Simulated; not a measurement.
# ErBi: from a guess to a relaxed structure

Where does this trial cell of ErBi go when cell and atoms are let free?

Method: DFT PBE, scalar-relativistic, plane waves, PAW; 4f electrons in the core of a trivalent norm-conserving potential.

2 further runs of the same task are left out: 1 that didn't finish, 1 set aside as unsound or not needed. Runs told in other sessions of the task aren't counted.

## 1. The starting structure

The structure is cubic, space group Fm-3m (No. 225). Conventional cell: a = 6.121 Å, b = 6.121 Å, c = 6.121 Å, α = 90.00°, β = 90.00°, γ = 90.00°. Around Er (site symmetry m-3m) lie 6 Bi at 3.06 Å. Bi (site symmetry m-3m) has 6 Er at 3.06 Å in its first shell of neighbours.

Structure file:

```xyz
2
Lattice="0.0000 3.0603 3.0603 3.0603 0.0000 3.0603 3.0603 3.0603 0.0000" Properties=species:S:1:pos:R:3 pbc="T T T"
Er    0.0000    0.0000    0.0000
Bi    3.0603    3.0603    3.0603
```

A structure generator made this guess: species swapped into a database cell of ScSb (Fm-3m, No. 225), with Er on the Sc sites and Bi on the Sb sites. The dimensions are guesses.

## 2. A first look at the guess

Contents of input.yaml:

```yaml
crystal:
  lattice:
    - [0.0, 3.06032173, 3.06032173]
    - [3.06032173, 0.0, 3.06032173]
    - [3.06032173, 3.06032173, 0.0]
  atoms:
    - { symbol: Er, position: [0.0, 0.0, 0.0] }
    - { symbol: Bi, position: [0.5, 0.5, 0.5] }
basis:
  ecutwfc: 770
kpoints:
  mp_grid: { grid: [6, 6, 6] }
hamiltonian:
  xc: pbe
  pseudopotentials:
    kind: paw
    paw: { Er: "pseudopotentials/pbe/nc/lanthanide_3plus/Er.nc.paw" }
scf:
  occupations: { method: gaussian, width: 0.1 }
  lower_state_search: "off"
output:
  forces: true
  stress: true
  eigenvalues: true
```

On the command line:

```bash
dft run input.yaml --threads 1 --pin off --max-ram 2560MiB --backend cpu --events-out ev --progress --plain --runs-dir out
```

Log, shortened:

```text
[...]
SCF converged after 7 iterations
Free energy (F): -13626.541154 eV
[...]
E sigma→0 (E₀):  -13626.539022 eV
Entropy (-TS):   -0.004264 eV (-2.132 meV/atom)
Fermi energy:    11.631319 eV
[...]
--- Forces (eV/Å), atoms counted from 1 ---
  atom   1  Er    -0.00000000     0.00000000    -0.00000000
  atom   2  Bi     0.00000000    -0.00000000    -0.00000000
[...]
--- Stress (GPa, compression-positive) ---
        4.918257      -0.000000      -0.000000
       -0.000000       4.918257       0.000000
       -0.000000       0.000000       4.918257
  P = ⅓ Tr σ = 4.9183 GPa (49.183 kbar)
--- Band table (eV; the first three rows and the last of 16) ---
  k-point 0: bands = ["-39.4582", "-13.2700", "-13.2700", "-13.2700", "-10.3295", "-10.3295", "-10.2609", "-10.2609", "-10.2609", "0.1258", "12.8306", "12.8306", "12.8306", "12.9395", "12.9395", "12.9395", "13.7984"]
[...]
```

It took 2.7 s on 1 thread of Arm Neoverse V1, shared host; peak memory 0.32 GiB.

From the probe: pressure 4.9 GPa, largest force 0.00 eV/Å, gap on this mesh none (metal). A cheap, loose relaxation comes first.

## 3. Coarse relaxation

Changes to input.yaml since step 2:

```diff
@@ -24 +24,6 @@
   eigenvalues: true
+relax:
+  adjacent_minimum: "off"
+  f_tol: 0.04
+  max_steps: 70
+  cell: { stress_tol: 0.4 }
```

On the command line:

```bash
dft run input.yaml --threads 1 --pin off --max-ram 2560MiB --backend cpu --events-out ev --progress --plain --runs-dir out
```

Log:

```text
Warning: RAYON_NUM_THREADS=1 ignored (pool sized by the plan → 1); use --threads N
Er: read from a norm-conserving record beside PAW files; such a site has no one-centre terms, and under a hybrid no exact exchange with its core (scaled_semilocal), whatever hamiltonian.pseudopotentials.frozen_core_exchange says
Engine: dft, aarch64-unknown-linux-gnu
Pseudopotentials: kind: paw
Pseudopotential: Er, nc, valence charge 11, recommended cutoff 761.918815 eV (normal), <dir>
Pseudopotential: Bi, paw, valence charge 15, recommended cutoff 420 eV (normal), Bi.paw
Functional definition: PBE
  parameter kappa = 0.804
  parameter beta = 0.06672455060314922
  exchange = pbe_x(kappa = kappa, mu = beta*pi^2/3)
  correlation = pbe_c(beta = beta)
Crystal: 2 atoms, lattice volume = 57.323 Å³
Basis set: ecut = 770 eV, 2733 PW (Γ), exchange–correlation on 80×80×80 points (8 copies of the dense FFT grid, shifted against one another)
Bands: 17, of which v1, the nominal top of the filled ones, is band 13 counted from 1 (12 counted from 0)
Symmetry: 48 space group operations
Space group: Fm-3m (ITA 225), of the structure as read, at distance tolerance 3.9e-5 Å
k-points: 16 of 216
Non-local potential: Er, projectors of the file, l = 0: 2, l = 1: 2, l = 2: 2, l = 3: 1
Non-local potential: Bi, projectors of the file, l = 0: 2, l = 1: 2, l = 2: 2, l = 3: 2
PAW form: soft (Blöchl's): semilocal exchange-correlation on the pseudo side does not see the compensation charge
PAW one-centre angular grid: Bi, 590 points (default); XC on 64 Gauss nodes
Initial density: superposition of atomic densities (chi_scale 0.1, normalization cell, long waves kept (reshape's long-wave potential 0.00 eV rms))
Initial wavefunctions: pseudopotential atomic-orbital guess
Functional: x = pbe(κ = 0.804, μ = 0.2195149727645171), c = pbe(β = 0.06672455060314922)
SCF iter   1: F=—  HF=-13626.717958 eV  |F-HF|=—  |Δ(HF+E_count)|=         —  Δρ=3.12e-2  dr2=6.25e-1  ethr=3.10e-3  ⟨swp⟩=5.2  Hψ=1231  notcnv=0
preconditioner: auto → none  [insulator: Δε(μ)=0.525 eV  Ē_g=15.997 eV  σ=0.100 eV  W_gap=0.50  n_scr=14 (ndim 8)  ℏωp=20.8 eV  f_vac=0.000  D(μ)=0.63/eV (n_scr^D=0)  ε∞_Penn≈2.7]
SCF iter   2: F=—  HF=-13626.541668 eV  |F-HF|=—  |Δ(HF+E_count)|=   1.76e-1  Δρ=1.15e-2  dr2=7.36e-2  ethr=2.40e-3  ⟨swp⟩=3.0  Hψ=660  notcnv=0  defer=1
SCF iter   3: F=—  HF=-13626.537245 eV  |F-HF|=—  |Δ(HF+E_count)|=   4.42e-3  Δρ=6.12e-3  dr2=1.25e-2  ethr=2.83e-4  ⟨swp⟩=2.2  Hψ=400  notcnv=0  defer=1
SCF iter   4: F=—  HF=-13626.540841 eV  |F-HF|=—  |Δ(HF+E_count)|=   3.60e-3  Δρ=1.57e-3  dr2=9.13e-4  ethr=4.80e-5  ⟨swp⟩=1.3  Hψ=302  notcnv=0  defer=1
SCF iter   5: F=—  HF=-13626.541150 eV  |F-HF|=—  |Δ(HF+E_count)|=   3.09e-4  Δρ=1.80e-4  dr2=1.35e-5  ethr=3.51e-6  ⟨swp⟩=2.5  Hψ=405  notcnv=0  defer=1
SCF iter   6: F=—  HF=-13626.541154 eV  |F-HF|=—  |Δ(HF+E_count)|=   3.55e-6  Δρ=1.61e-5  dr2=8.75e-8  ethr=3.85e-10  ⟨swp⟩=6.3  Hψ=1727  notcnv=0
SCF iter   7: F=-13626.541154 eV  HF=-13626.541154 eV  |F-HF|=2.07e-9  |Δ(HF+E_count)|=   9.79e-9  Δρ=3.62e-6  dr2=3.06e-9  ethr=3.36e-10  ⟨swp⟩=3.4  Hψ=1219  notcnv=0
SCF 1 converged in 7 iterations: F = -13626.541154 eV  dr2 = 3.06e-9
relax step   1: F+E_penalty+E_count = -13626.54115357 eV  Δ(F+E_penalty+E_count) = +0.000e0 eV  max|allowed force component| = 5.959e-28 eV/Å  Δτ_max = 0.0000 Å  P = +4.918 GPa  Ω = 57.323 Å³  (7 SCF iters, dr2 threshold 1.00e-7 eV, accepted)
Crystal: 2 atoms, lattice volume = 65.682 Å³
Basis set: ecut = 770 eV, 3143 PW (Γ), exchange–correlation on 80×80×80 points (8 copies of the dense FFT grid, shifted against one another)
Initial density: handed on by an earlier stage of this run
Initial wavefunctions: those handed on with the density
iter 1 solved again at ethr=2.89e-4 eV; its pass at ethr=3.10e-3 eV (dr2=7.50e-2 eV) is discarded
SCF iter   1: F=—  HF=-13626.596249 eV  |F-HF|=—  |Δ(HF+E_count)|=         —  Δρ=6.75e-3  dr2=7.54e-2  ethr=2.89e-4  ⟨swp⟩=1.2  Hψ=1996  notcnv=0
preconditioner: auto → none  [insulator: Δε(μ)=0.269 eV  Ē_g=6.724 eV  σ=0.100 eV  W_gap=0.94  n_scr=14 (ndim 8)  ℏωp=13.0 eV  f_vac=0.000  D(μ)=0.08/eV (n_scr^D=0)  ε∞_Penn≈4.7]
SCF iter   2: F=—  HF=-13626.571754 eV  |F-HF|=—  |Δ(HF+E_count)|=   2.45e-2  Δρ=2.47e-3  dr2=6.17e-3  ethr=2.89e-4  ⟨swp⟩=3.4  Hψ=540  notcnv=0
SCF iter   3: F=—  HF=-13626.569999 eV  |F-HF|=—  |Δ(HF+E_count)|=   1.75e-3  Δρ=1.11e-3  dr2=4.87e-4  ethr=2.37e-5  ⟨swp⟩=2.4  Hψ=449  notcnv=0
SCF iter   4: F=—  HF=-13626.570106 eV  |F-HF|=—  |Δ(HF+E_count)|=   1.07e-4  Δρ=1.33e-4  dr2=1.18e-5  ethr=1.87e-6  ⟨swp⟩=2.1  Hψ=433  notcnv=0
SCF iter   5: F=—  HF=-13626.570120 eV  |F-HF|=—  |Δ(HF+E_count)|=   1.38e-5  Δρ=3.29e-5  dr2=6.97e-7  ethr=4.54e-8  ⟨swp⟩=2.1  Hψ=478  notcnv=0
SCF iter   6: F=-13626.570120 eV  HF=-13626.570120 eV  |F-HF|=3.46e-9  |Δ(HF+E_count)|=   1.70e-7  Δρ=4.43e-6  dr2=7.93e-9  ethr=7.69e-10  ⟨swp⟩=6.9  Hψ=1369  notcnv=0
SCF 2 converged in 6 iterations: F = -13626.570120 eV  dr2 = 7.93e-9
relax step   2: F+E_penalty+E_count = -13626.57012025 eV  Δ(F+E_penalty+E_count) = -2.897e-2 eV  max|allowed force component| = 6.373e-29 eV/Å  Δτ_max = 0.0000 Å  P = -2.939 GPa  Ω = 65.682 Å³  energy of the carried Pulay correction = -2.081e-4 eV  (6 SCF iters, dr2 threshold 2.00e-7 eV, accepted)
Crystal: 2 atoms, lattice volume = 62.285 Å³
Basis set: ecut = 770 eV, 2975 PW (Γ), exchange–correlation on 80×80×80 points (8 copies of the dense FFT grid, shifted against one another)
iter 1 solved again at ethr=3.34e-5 eV; its pass at ethr=3.10e-3 eV (dr2=8.69e-3 eV) is discarded
SCF iter   1: F=—  HF=-13626.609275 eV  |F-HF|=—  |Δ(HF+E_count)|=         —  Δρ=2.44e-3  dr2=8.78e-3  ethr=3.34e-5  ⟨swp⟩=2.4  Hψ=1935  notcnv=0
preconditioner: auto → Kerker (q_TF=auto, 2.359 Å⁻¹)  [metal: Δε(μ)=0.093 eV  Ē_g=6.715 eV  σ=0.100 eV  W_gap=0.47  n_scr=14 (ndim 8)  ℏωp=13.3 eV  f_vac=0.000  D(μ)=0.70/eV (n_scr^D=0)]
SCF iter   2: F=—  HF=-13626.607181 eV  |F-HF|=—  |Δ(HF+E_count)|=   2.09e-3  Δρ=1.34e-3  dr2=2.53e-3  ethr=3.34e-5  ⟨swp⟩=1.9  Hψ=300  notcnv=0
preconditioner: auto → none  [insulator: Δε(μ)=0.111 eV  Ē_g=6.741 eV  σ=0.100 eV  W_gap=0.55  n_scr=14 (ndim 8)  ℏωp=13.3 eV  f_vac=0.000  D(μ)=0.64/eV (n_scr^D=0)  ε∞_Penn≈4.9]
SCF iter   3: F=—  HF=-13626.606325 eV  |F-HF|=—  |Δ(HF+E_count)|=   8.56e-4  Δρ=2.68e-4  dr2=3.97e-5  ethr=9.73e-6  ⟨swp⟩=2.0  Hψ=323  notcnv=0
SCF iter   4: F=—  HF=-13626.606307 eV  |F-HF|=—  |Δ(HF+E_count)|=   1.77e-5  Δρ=4.67e-5  dr2=1.34e-6  ethr=1.53e-7  ⟨swp⟩=2.0  Hψ=473  notcnv=0
SCF iter   5: F=-13626.606307 eV  HF=-13626.606307 eV  |F-HF|=2.35e-8  |Δ(HF+E_count)|=   9.61e-8  Δρ=1.11e-5  dr2=5.37e-8  ethr=7.69e-10  ⟨swp⟩=7.4  Hψ=1542  notcnv=0
SCF 3 converged in 5 iterations: F = -13626.606307 eV  dr2 = 5.37e-8
relax step   3: F+E_penalty+E_count = -13626.60630730 eV  Δ(F+E_penalty+E_count) = -3.619e-2 eV  max|allowed force component| = 5.095e-29 eV/Å  Δτ_max = 0.0000 Å  P = -0.352 GPa  Ω = 62.285 Å³  energy of the carried Pulay correction = -1.270e-4 eV  (5 SCF iters, dr2 threshold 2.00e-7 eV, accepted)
Basis set: ecut = 770 eV, 2975 PW (Γ), exchange–correlation on 90×90×90 points (8 copies of the dense FFT grid, shifted against one another)
Initial wavefunctions: pseudopotential atomic-orbital guess (no wavefunctions were taken with the density)
iter 1 solved again at ethr=8.00e-8 eV; its pass at ethr=3.10e-3 eV (dr2=2.08e-5 eV) is discarded
SCF iter   1: F=—  HF=-13626.606390 eV  |F-HF|=—  |Δ(HF+E_count)|=         —  Δρ=1.49e-4  dr2=3.28e-7  ethr=8.00e-8  ⟨swp⟩=3.6  Hψ=2120  notcnv=0
preconditioner: auto → none  [insulator: Δε(μ)=0.132 eV  Ē_g=6.771 eV  σ=0.100 eV  W_gap=0.64  n_scr=14 (ndim 8)  ℏωp=13.3 eV  f_vac=0.000  D(μ)=0.56/eV (n_scr^D=0)  ε∞_Penn≈4.9]
SCF iter   2: F=—  HF=-13626.606584 eV  |F-HF|=—  |Δ(HF+E_count)|=   1.93e-4  Δρ=7.44e-5  dr2=7.55e-8  ethr=1.26e-9  ⟨swp⟩=2.9  Hψ=477  notcnv=0
SCF iter   3: F=—  HF=-13626.606625 eV  |F-HF|=—  |Δ(HF+E_count)|=   4.16e-5  Δρ=1.62e-5  dr2=2.11e-8  ethr=2.90e-10  ⟨swp⟩=2.0  Hψ=463  notcnv=0
SCF iter   4: F=-13626.606627 eV  HF=-13626.606627 eV  |F-HF|=1.18e-9  |Δ(HF+E_count)|=   1.93e-6  Δρ=5.86e-7  dr2=5.16e-11  ethr=4.92e-12  ⟨swp⟩=4.9  Hψ=1457  notcnv=0
SCF 4 converged in 4 iterations: F = -13626.606627 eV  dr2 = 5.16e-11
relax step   4: F+E_penalty+E_count = -13626.60662702 eV  Δ(F+E_penalty+E_count) = -3.197e-4 eV  max|allowed force component| = 3.819e-29 eV/Å  Δτ_max = 0.0000 Å  P = -0.337 GPa  Ω = 62.285 Å³  stress off target by 3.37e-1 GPa  SCF on the basis re-selected at this cell (its energy is not comparable with the rows above)  (4 SCF iters)
basis re-selected at this cell: Δ(F+E_penalty+E_count) = -3.197e-4 eV, ΔP = +0.016 GPa vs the last step (what re-selecting the basis moved, of the pressure what is left beyond the Pulay correction that the steps carried, after the strain that the cell walked since its last selection, with what the two solves' SCF thresholds leave and, on support functions, any second-order correction that the steps lacked; it is no measure of the basis error at this ecutwfc). The dense FFT grid was sized anew with the basis: this SCF ran on 45×45×45 points, the steps before it on 40×40×40, so part of this shift can come from that change (see relax.cell in the input reference). This SCF's stress stands 3.37e-1 GPa from its target on what of the cell is left free (relax.cell.stress_tol is 4.00e-1 GPa) and its largest allowed force component is 3.82e-29 eV/Å (relax.f_tol is 4.00e-2 eV/Å): within both
SCF converged after 4 iterations
Free energy (F): -13626.606627 eV
Harris-Foulkes:  -13626.606627 eV  (|F-HF|=1.18e-9)
Internal energy: -13626.603811 eV  (E = F + TS)
E sigma→0 (E₀):  -13626.605219 eV
Entropy (-TS):   -0.002816 eV (-1.408 meV/atom)
Fermi energy:    10.522102 eV
--- Per-component energies (eV) ---
  E_band       = -231.777405
  E_kinetic    = 606.967628
  E_local      = -2107.785128  (includes V_loc(G=0)·N_el)
  E_nonlocal   = 551.151273
  E_hartree    = 678.146697
  E_xc         = -464.381178
  E_vxc        = -351.640153  (∫ρ·V_xc dr)
  E_paw        = -10664.094825  (= ΣΔE_a)
  E_vpaw       = -286.764178  (= ΣTr[D̂ρ^β])
  E_aug_tail   = 0.000015  (compensation charges beyond the density's cutoff)
  E_ewald      = -2226.608293
  E_smearing   = -0.002816  (= −TS)
  E_closure    = -0.000000  (closes the sum)
  Σ components = -13626.606627   (vs F -13626.606627, Δ=0.00e0)
--- Forces (eV/Å), atoms counted from 1 ---
  atom   1  Er    -0.00000000     0.00000000     0.00000000
  atom   2  Bi     0.00000000    -0.00000000     0.00000000
  max |Σ_I F_I| component: 7.51e-29 eV/Å
--- Stress (GPa, compression-positive) ---
       -0.336781      -0.000000      -0.000000
       -0.000000      -0.336781      -0.000000
       -0.000000       0.000000      -0.336781
  P = ⅓ Tr σ = -0.3368 GPa (-3.368 kbar)
--- Band table (eV; the first three rows and the last of 16) ---
  k-point 0: bands = ["-40.9196", "-14.6877", "-14.6877", "-14.6877", "-11.3696", "-11.3696", "-11.3149", "-11.3149", "-11.3149", "-0.6754", "11.5065", "11.5065", "11.5065", "11.7851", "11.7851", "11.7851", "12.4986"]
  k-point 1: bands = ["-40.9193", "-14.7046", "-14.6960", "-14.6960", "-11.3573", "-11.3573", "-11.3126", "-11.3121", "-11.3121", "-0.4341", "9.1312", "10.2429", "10.2429", "12.0350", "12.1626", "12.1626", "14.0934"]
  k-point 2: bands = ["-40.9186", "-14.7380", "-14.7123", "-14.7123", "-11.3329", "-11.3329", "-11.3079", "-11.3064", "-11.3064", "0.1378", "7.0233", "9.2304", "9.2304", "12.4281", "12.8815", "12.8815", "15.2716"]
  k-point 15: bands = ["-40.9179", "-14.7308", "-14.7234", "-14.7161", "-11.3672", "-11.3405", "-11.3141", "-11.3014", "-11.2962", "0.4072", "7.8455", "8.4964", "8.6231", "12.0245", "13.0119", "13.6489", "14.1279"]
--- Relaxed structure (3 steps of the walk, 3 accepted, 1 SCFs on fresh bases) ---
  F+E_penalty+E_count = -13626.60662702 eV   max|allowed force component| = 3.819e-29 eV/Å   (the final SCF, on the basis selected at the relaxed cell)
  cell:  # Å, volume = 62.2852 Å³
    - [2.802454618092574e-34, 3.1461907409218264, 3.1461907409218264]
    - [3.1461907409218264, -4.33106622796125e-34, 3.1461907409218264]
    - [3.1461907409218264, 3.1461907409218264, 1.0190744065791187e-34]
  atoms:
    - { symbol: Er, position: [-1.678193875724035e-33, 7.971420909686878e-34, 1.2166905598996905e-33] }
    - { symbol: Bi, position: [0.5, 0.5, 0.5] }
```

It took 10 s on 1 thread of Arm Neoverse V1, shared host; peak memory 0.36 GiB.

The steps of the relaxation:

```
step  energy from step 1 (eV/cell)  largest force component (eV/Å)  pressure (GPa)  volume (Å³)
   1                        0.0000                          0.0000            4.92        57.32
   2                       -0.0290                          0.0000           -2.94        65.68
   3                       -0.0652                          0.0000           -0.35        62.29
   4                       -0.0655                          0.0000           -0.34        62.29
```

Step 1 is the start. Step 4 repeats the geometry before it on a plane-wave basis chosen anew for that cell, so its energy need not be comparable with the rows above.

Lengths and angles in the start's conventional setting:

|  | before | after | change |
| --- | --- | --- | --- |
| a (Å) | 6.121 | 6.292 | +2.8 % |
| b (Å) | 6.121 | 6.292 | +2.8 % |
| c (Å) | 6.121 | 6.292 | +2.8 % |
| volume (Å³/atom) | 28.66 | 31.14 | +8.7 % |
| shortest distance (Å) | 3.060 | 3.146 | +2.8 % |
| space group (0.01 Å) | Fm-3m | Fm-3m | same |

Forces and stress were held to the start's 48 operations: a distortion of lower symmetry was not tested.

[end of part 1 of 2]
